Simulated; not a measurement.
**SiNH3ClO (SMILES [NH][SiH](O)Cl) at RPA@PBE0/def2-SVP**

What is the vertical ionisation energy of SiNH3ClO at RPA@PBE0/def2-SVP? 

The calculation is run with an electronic-structure code.

127 further runs of the same task are left out: 1 that didn't finish, 126 set aside as unsound or not needed. Runs told in other sessions of the task aren't counted.

## Step 1: The structure to begin with

The species is SiNH3ClO (7 atoms), meant as a doublet with charge 0. SMILES: `[NH][SiH](O)Cl`. Geometry: relaxed at PBE0-D4/def2-TZVP. This is one conformer, not always the lowest.

Bond lengths: N1–Si2 1.738 Å, Si2–O3 1.624 Å, Si2–Cl4 2.056 Å, N1–H5 1.022 Å, Si2–H6 1.475 Å, O3–H7 0.960 Å. Angles: N1–Si2–O3 110.0°, N1–Si2–Cl4 103.5°, O3–Si2–Cl4 112.0°, N1–Si2–H6 116.4°, O3–Si2–H6 106.1°, Cl4–Si2–H6 109.1°, Si2–N1–H5 114.8°, Si2–O3–H7 118.0°.

## Step 2: The energy at RPA@PBE0/def2-SVP

Contents of job.yaml:

```yaml
crystal:
  periodic: [false, false, false]
  atoms:
    - {symbol: N, position_ang: [-0.309900, 1.111500, -0.879100]}
    - {symbol: Si, position_ang: [-0.073900, -0.114300, 0.330400]}
    - {symbol: O, position_ang: [1.465600, -0.630300, 0.304800]}
    - {symbol: Cl, position_ang: [-1.390000, -1.593900, -0.221000]}
    - {symbol: H, position_ang: [-1.151500, 1.677300, -0.756300]}
    - {symbol: H, position_ang: [-0.348600, 0.280200, 1.724700]}
    - {symbol: H, position_ang: [1.869600, -0.798400, -0.549200]}
basis:
  gaussian:
    orbitals: def2-SVP
magnetization:
  spin_polarized: true
  initial_magnetization: 1
hamiltonian:
  xc: {name: PBE0}
correlation:
  method: rpa
  frozen_orbitals: {Cl: 5, H: 0, "N": 1, O: 1, Si: 5}
accuracy: high
```

On the command line:

```sh
$ dft run job.yaml --threads 1 --pin off --max-ram 3480MiB --events-out events.jsonl --progress --plain --runs-dir runs
```

Log:

```text
Warning: RAYON_NUM_THREADS=1 ignored (pool sized by the plan → 1); use --threads N
Functional definition: PBE0
  name "PBE0"
  parameter a = 0.25
  parameter kappa = 0.804
  parameter beta = 0.06672455060314922
  exchange = (1 - a)*pbe_x(kappa = kappa, mu = beta*pi^2/3) + a*exact_x
  correlation = pbe_c(beta = beta)
1659 factors; integrals over basis functions are off by at most 4.1e-9 eV
mean field evaluation 1: about -23954.8088 eV, gradient 4.9e1 eV
mean field evaluation 2: about -23954.9637 eV, gradient 4.9e1 eV
mean field evaluation 4: about -23966.3471 eV, gradient 7.3e0 eV
mean field evaluation 8: about -23966.7514 eV, gradient 7.6e-1 eV
mean field evaluation 16: about -23966.7582 eV, gradient 1.7e-2 eV
mean field evaluation 32: about -23966.7582 eV, gradient 3.8e-8 eV
mean field -23966.75824535 eV, -880.7621202644 hartree, gradient 4.0e-8 eV, S^2 0.753265; 4 other end points of the search recorded, 0 dependent functions left out
12 core orbitals not correlated: weight in the atoms' cores, before any rotation towards them, 1.000 or more for the frozen orbitals, at most 0.000 for the correlated occupied ones
reference -23924.40903646 eV, -879.2058155429 hartree; 13, 12 occupied and 54, 55 virtual orbitals, 1659 factors
Total energy: -23946.07077102 eV, -880.0018696052 hartree
```

Run time: 23 s. Hardware: 1 thread of Arm Neoverse V1, shared host; peak memory 0.48 GiB.

## Step 3: The singlet cation

Contents of in.yaml:

```yaml
crystal:
  periodic: [false, false, false]
  atoms:
    - {symbol: N, position_ang: [-0.309900, 1.111500, -0.879100]}
    - {symbol: Si, position_ang: [-0.073900, -0.114300, 0.330400]}
    - {symbol: O, position_ang: [1.465600, -0.630300, 0.304800]}
    - {symbol: Cl, position_ang: [-1.390000, -1.593900, -0.221000]}
    - {symbol: H, position_ang: [-1.151500, 1.677300, -0.756300]}
    - {symbol: H, position_ang: [-0.348600, 0.280200, 1.724700]}
    - {symbol: H, position_ang: [1.869600, -0.798400, -0.549200]}
basis:
  gaussian:
    orbitals: def2-SVP
total_charge: 1
hamiltonian:
  xc: pbe0
correlation:
  method: rpa
  frozen_orbitals: {Cl: 5, H: 0, "N": 1, O: 1, Si: 5}
accuracy: high
```

On the command line:

```sh
$ dft run in.yaml --threads 1 --pin off --max-ram 3480MiB --events-out events.jsonl --progress --plain --runs-dir runs
```

Log, cut to the lines that bear on the results:

```text
Warning: RAYON_NUM_THREADS=1 ignored (pool sized by the plan → 1); use --threads N
[... 2 set-up lines as earlier in the session ...]
[...]
1658 factors; integrals over basis functions are off by at most 4.1e-9 eV
[...]
mean field -23955.32141878 eV, -880.3418246402 hartree, gradient 2.4e-8 eV, S^2 0.000000; 2 other end points of the search recorded, 0 dependent functions left out; unrestricted orbitals would lower it
unrestricted determinant -23914.52197261 eV, -878.8424726482 hartree, S^2 0.9310
12 core orbitals not correlated: weight in the atoms' cores, before any rotation towards them, 1.000 or more for the frozen orbitals, at most 0.000 for the correlated occupied ones
reference -23911.98239772 eV, -878.7491449922 hartree; 12, 12 occupied and 55, 55 virtual orbitals, 1658 factors
Total energy: -23935.02883155 eV, -879.5960858141 hartree
```

It took 17 s on 1 thread of Arm Neoverse V1, shared host; peak memory 0.3 GiB.

## Step 4: What came out

Level: RPA@PBE0/def2-SVP, 12 core orbitals frozen.

| quantity | value |
| --- | --- |
| doublet SiNH3ClO: total energy | -880.00187 Eh |
| doublet SiNH3ClO: RPA correlation energy (valence) | -796.1 mEh |
| doublet SiNH3ClO: ⟨S²⟩ of the reference determinant | 0.753 |
| singlet cation: total energy | -879.59609 Eh |
| singlet cation: RPA correlation energy (valence) | -846.9 mEh |
| vertical ionisation energy (to the singlet cation) | 11.042 eV |

In words: Removing an electron at fixed nuclei costs 11.04 eV (1065 kJ/mol). Only the singlet of the ionised species was computed; a triplet could lie lower. The restricted solution (singlet cation) is unstable to spin breaking: an unrestricted one lies lower.
